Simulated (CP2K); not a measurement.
# Si2H4ClF (SMILES F[SiH]([SiH3])Cl): B3LYP/6-31G(d) (spherical functions)

Aim: the vertical singlet–triplet gap of Si2H4ClF at B3LYP/6-31G* (spherical functions), from 2 runs. 

The results are computed with CP2K 2026.2.

3 further runs of the same task are left out: 3 set aside as unsound or not needed.

### 1 The structure to begin with

Si2H4ClF has 8 atoms, charge 0, and is taken as a singlet. SMILES: `F[SiH]([SiH3])Cl`. The coordinates come from a PBE0-D4/def2-TZVP relaxation.

Bond lengths: F1–Si2 1.597 Å, Si2–Si3 2.339 Å, Si2–Cl4 2.049 Å, Si2–H5 1.481 Å, Si3–H6 1.487 Å, Si3–H7 1.486 Å, Si3–H8 1.485 Å. Some angles: F1–Si2–Si3 109.8°, F1–Si2–Cl4 107.9°, Si3–Si2–Cl4 109.0°, F1–Si2–H5 107.2°, Si3–Si2–H5 115.4°, Cl4–Si2–H5 107.3°, Si2–Si3–H6 110.0°, Si2–Si3–H7 108.3°, Si2–Si3–H8 109.2°, H6–Si3–H7 109.5°.

### 2 A single-point energy at B3LYP/6-31G(d) (spherical functions)

Input file molecule.inp:

```
&GLOBAL
  PROJECT_NAME molecule
  RUN_TYPE ENERGY
  PRINT_LEVEL MEDIUM
&END GLOBAL

&FORCE_EVAL
  METHOD Quickstep
  &DFT
    BASIS_SET_FILE_NAME ./6_31gs.basis
    POTENTIAL_FILE_NAME POTENTIAL
    &QS
      METHOD GAPW
      EPS_DEFAULT 1.0E-10
    &END QS
    &MGRID
      CUTOFF 280
      REL_CUTOFF 50
      NGRIDS 4
    &END MGRID
    &POISSON
      PERIODIC NONE
      POISSON_SOLVER MULTIPOLE
    &END POISSON
    &SCF
      SCF_GUESS ATOMIC
      EPS_SCF 1.0E-07
      MAX_SCF 100
      ADDED_MOS 5
      &DIAGONALIZATION
        ALGORITHM STANDARD
      &END DIAGONALIZATION
      &MIXING
        METHOD DIRECT_P_MIXING
        ALPHA 0.4
      &END MIXING
    &END SCF
    &XC
      &XC_FUNCTIONAL
        &HYB_GGA_XC_B3LYP
        &END HYB_GGA_XC_B3LYP
      &END XC_FUNCTIONAL
      &HF
        FRACTION 0.2
        &SCREENING
          EPS_SCHWARZ 1.0E-10
        &END SCREENING
        &MEMORY
          MAX_MEMORY 1050
        &END MEMORY
      &END HF
    &END XC
    &PRINT
      &MOMENTS
        PERIODIC F
        REFERENCE COM
        MAX_MOMENT 1
      &END MOMENTS
      &MO ON
        ENERGIES T
        OCCUPATION_NUMBERS T
        NDIGITS 6
        &EACH
          QS_SCF 0
        &END EACH
        ADD_LAST NUMERIC
      &END MO
      &LOWDIN ON
      &END LOWDIN
      &HIRSHFELD OFF
      &END HIRSHFELD
    &END PRINT
  &END DFT
  &SUBSYS
    &CELL
      ABC 9.9 10.5 10.9
      PERIODIC NONE
    &END CELL
    &COORD
      SCALED T
      F    0.37235354   0.66621905   0.52688073
      Si   0.46791919   0.57250476   0.45083486
      Si   0.56104040   0.41957143   0.58193578
      Cl   0.35163636   0.48270476   0.32164220
      H    0.56685859   0.65275238   0.38435780
      H    0.64353535   0.48260952   0.67835780
      H    0.64836364   0.33378095   0.50801835
      H    0.45037374   0.34518095   0.63957798
    &END COORD
    &KIND F
      BASIS_SET 6-31Gs
      POTENTIAL ALL
      LEBEDEV_GRID 194
      RADIAL_GRID 100
    &END KIND
    &KIND Si
      BASIS_SET 6-31Gs
      POTENTIAL ALL
      LEBEDEV_GRID 194
      RADIAL_GRID 100
    &END KIND
    &KIND Cl
      BASIS_SET 6-31Gs
      POTENTIAL ALL
      LEBEDEV_GRID 194
      RADIAL_GRID 100
    &END KIND
    &KIND H
      BASIS_SET 6-31Gs
      POTENTIAL ALL
      LEBEDEV_GRID 194
      RADIAL_GRID 100
    &END KIND
  &END SUBSYS
&END FORCE_EVAL
```

Run with:

```bash
OMP_NUM_THREADS=1 cp2k.psmp -i molecule.inp -o molecule.out
```

What it wrote:

```text
CP2K| version string:                                       CP2K version 2026.2
[...]
 GLOBAL| Method name                                                        CP2K
[...]
 GLOBAL| Run type                                                         ENERGY
[...]
 DFT| Spin restricted Kohn-Sham (RKS) calculation                            RKS
 DFT| Multiplicity                                                             1
[...]
 DFT| Charge                                                                   0
[...]
 FUNCTIONAL| HYB_GGA_XC_B3LYP:
[...]
 QS| Method:                                                                GAPW
[...]
 QS| Density cutoff [a.u.]:                                                140.0
[...]
 QS| Relative density cutoff [a.u.]:                                        25.0
[...]
                             - Atoms:                                          8
[...]
                             - Spherical basis functions:                     76
[...]
 Number of electrons:                                                         58
[...]
     1 P_Mix/Diag. 0.40E+00    5.5     0.40649274     -1141.8079246478 -1.14E+03
[...]
    14 DIIS/Diag.  0.56E-07    1.3     0.00000003     -1141.5255660603  1.14E-12
  *** SCF run converged in    14 steps ***
[...]
  Overlap energy of the core charge distribution:               0.00000016997167
  Self energy of the core charge distribution:               -560.36852640644008
  Core Hamiltonian energy:                                   -591.84520800296082
  Hartree energy:                                             136.42115994258316
  Exchange-correlation energy:                                -16.29710211909553
  Hartree-Fock Exchange energy:                               -15.97058300787544
[...]
                     Mulliken Population Analysis
 #  Atom  Element  Kind  Atomic population                           Net charge
       1     F        1          9.370551                             -0.370551
       2     Si       2         13.294187                              0.705813
       3     Si       2         13.882910                              0.117090
       4     Cl       3         17.247557                             -0.247557
       5     H        4          1.074415                             -0.074415
       6     H        4          1.045729                             -0.045729
       7     H        4          1.047729                             -0.047729
       8     H        4          1.036922                             -0.036922
 # Total charge                             58.000000                  0.000000
[...]
  Dipole moment [Debye]
    X=  0.1681952E+01 Y= -0.3243618E+00 Z=  0.7049936E+00  Total=      1.8523470
 ENERGY| Total FORCE_EVAL ( QS ) energy [hartree]          -1141.525566060303163
[...]
```

Wall time 24 s (1 thread of Arm Neoverse V2, shared host); peak memory 0.64 GiB.

### 3 The triplet at the same level

Input file job.inp:

```
&GLOBAL
  PROJECT_NAME job
  RUN_TYPE ENERGY
  PRINT_LEVEL MEDIUM
&END GLOBAL

&FORCE_EVAL
  METHOD Quickstep
  &DFT
    BASIS_SET_FILE_NAME ./6_31gs.basis
    POTENTIAL_FILE_NAME POTENTIAL
    MULTIPLICITY 3
    UKS T
    &QS
      METHOD GAPW
      EPS_DEFAULT 1.0E-10
    &END QS
    &MGRID
      CUTOFF 280
      REL_CUTOFF 50
      NGRIDS 4
    &END MGRID
    &POISSON
      PERIODIC NONE
      POISSON_SOLVER MULTIPOLE
    &END POISSON
    &SCF
      SCF_GUESS ATOMIC
      EPS_SCF 1.0E-07
      MAX_SCF 100
      ADDED_MOS 10
      &DIAGONALIZATION
        ALGORITHM STANDARD
      &END DIAGONALIZATION
      &MIXING
        METHOD DIRECT_P_MIXING
        ALPHA 0.4
      &END MIXING
    &END SCF
    &XC
      &XC_FUNCTIONAL
        &HYB_GGA_XC_B3LYP
        &END HYB_GGA_XC_B3LYP
      &END XC_FUNCTIONAL
      &HF
        FRACTION 0.2
        &SCREENING
          EPS_SCHWARZ 1.0E-10
        &END SCREENING
        &MEMORY
          MAX_MEMORY 1050
        &END MEMORY
      &END HF
    &END XC
    &PRINT
      &MOMENTS
        PERIODIC F
        REFERENCE COM
        MAX_MOMENT 1
      &END MOMENTS
      &MO ON
        ENERGIES T
        OCCUPATION_NUMBERS T
        NDIGITS 6
        &EACH
          QS_SCF 0
        &END EACH
        ADD_LAST NUMERIC
      &END MO
      &LOWDIN ON
      &END LOWDIN
      &HIRSHFELD OFF
      &END HIRSHFELD
    &END PRINT
  &END DFT
  &SUBSYS
    &CELL
      ABC 9.9 10.5 10.9
      PERIODIC NONE
    &END CELL
    &COORD
      F     -1.329000     1.796800     0.161200
      Si    -0.382900     0.812800    -0.667700
      Si     0.539000    -0.793000     0.761300
      Cl    -1.534100    -0.130100    -2.075900
      H      0.596600     1.655400    -1.392300
      H      1.355700    -0.131100     1.812300
      H      1.403500    -1.693800    -0.044400
      H     -0.556600    -1.574100     1.389600
    &END COORD
    &TOPOLOGY
      &CENTER_COORDINATES
      &END CENTER_COORDINATES
    &END TOPOLOGY
    &KIND F
      BASIS_SET 6-31Gs
      POTENTIAL ALL
      LEBEDEV_GRID 194
      RADIAL_GRID 100
    &END KIND
    &KIND Si
      BASIS_SET 6-31Gs
      POTENTIAL ALL
      LEBEDEV_GRID 194
      RADIAL_GRID 100
    &END KIND
    &KIND Cl
      BASIS_SET 6-31Gs
      POTENTIAL ALL
      LEBEDEV_GRID 194
      RADIAL_GRID 100
    &END KIND
    &KIND H
      BASIS_SET 6-31Gs
      POTENTIAL ALL
      LEBEDEV_GRID 194
      RADIAL_GRID 100
    &END KIND
  &END SUBSYS
&END FORCE_EVAL
```

Run with:

```bash
OMP_NUM_THREADS=1 cp2k.psmp -i job.inp -o job.out
```

What it wrote:

```text
CP2K| version string:                                       CP2K version 2026.2
[...]
 GLOBAL| Method name                                                        CP2K
[...]
 GLOBAL| Run type                                                         ENERGY
[...]
 DFT| Spin unrestricted (spin-polarized) Kohn-Sham calculation               UKS
 DFT| Multiplicity                                                             3
[...]
 DFT| Charge                                                                   0
[...]
 FUNCTIONAL| HYB_GGA_XC_B3LYP:
[...]
 QS| Method:                                                                GAPW
[...]
 QS| Density cutoff [a.u.]:                                                140.0
[...]
 QS| Relative density cutoff [a.u.]:                                        25.0
[...]
                             - Atoms:                                          8
[...]
                             - Spherical basis functions:                     76
[...]
 Number of electrons:                                                         30
[...]
     1 P_Mix/Diag. 0.40E+00    6.5     0.25805061     -1141.8404765747 -1.14E+03
[...]
    56 DIIS/Diag.  0.15E-07    2.4     0.00000009     -1141.3009503884  6.82E-13
  *** SCF run converged in    56 steps ***
[...]
  Overlap energy of the core charge distribution:               0.00000016997169
  Self energy of the core charge distribution:               -560.36852640644008
  Core Hamiltonian energy:                                   -591.80215026960104
  Hartree energy:                                             136.61701502444933
  Exchange-correlation energy:                                -16.25711633811849
  Hartree-Fock Exchange energy:                               -15.94761244101773
[...]
  Ideal and single determinant S**2 :                    2.000000       2.002908
[...]
                     Mulliken Population Analysis
 #  Atom  Element  Kind  Atomic population (alpha,beta) Net charge  Spin moment
       1     F        1         4.679835     4.621567    -0.301402     0.058268
       2     Si       2         7.243479     6.392233     0.364289     0.851246
       3     Si       2         7.217876     6.639670     0.142454     0.578206
       4     Cl       3         8.652528     8.469679    -0.122208     0.182849
       5     H        4         0.568415     0.424731     0.006854     0.143684
       6     H        4         0.541151     0.484966    -0.026117     0.056185
       7     H        4         0.571174     0.470521    -0.041695     0.100653
       8     H        4         0.525541     0.496633    -0.022174     0.028908
 # Total charge and spin       30.000000    28.000000     0.000000     2.000000
[...]
  Dipole moment [Debye]
    X=  0.1470387E+01 Y= -0.1061414E+01 Z=  0.2324907E+00  Total=      1.8283024
 ENERGY| Total FORCE_EVAL ( QS ) energy [hartree]          -1141.300950388374304
[...]
```

Run time: 2.3 min. Hardware: 1 thread of Arm Neoverse V2, shared host; peak memory 0.8 GiB.

### 4 What came out

Level: B3LYP/6-31G* (spherical functions).

```
                                        quantity           value
                           singlet: total energy  -1141.52557 Eh
                          singlet: dipole moment          1.85 D
                            singlet: HOMO energy        -8.11 eV
                            singlet: LUMO energy        -0.41 eV
                          singlet: HOMO–LUMO gap         7.70 eV
                           triplet: total energy  -1141.30095 Eh
                          triplet: dipole moment          1.83 D
     triplet: HOMO energy (highest over α and β)        -2.27 eV
                                   triplet: ⟨S²⟩           2.003
vertical energy of the triplet above the singlet        6.112 eV
```

**Reading.** At this shape the triplet lies 6.11 eV (141 kcal/mol) above the singlet.
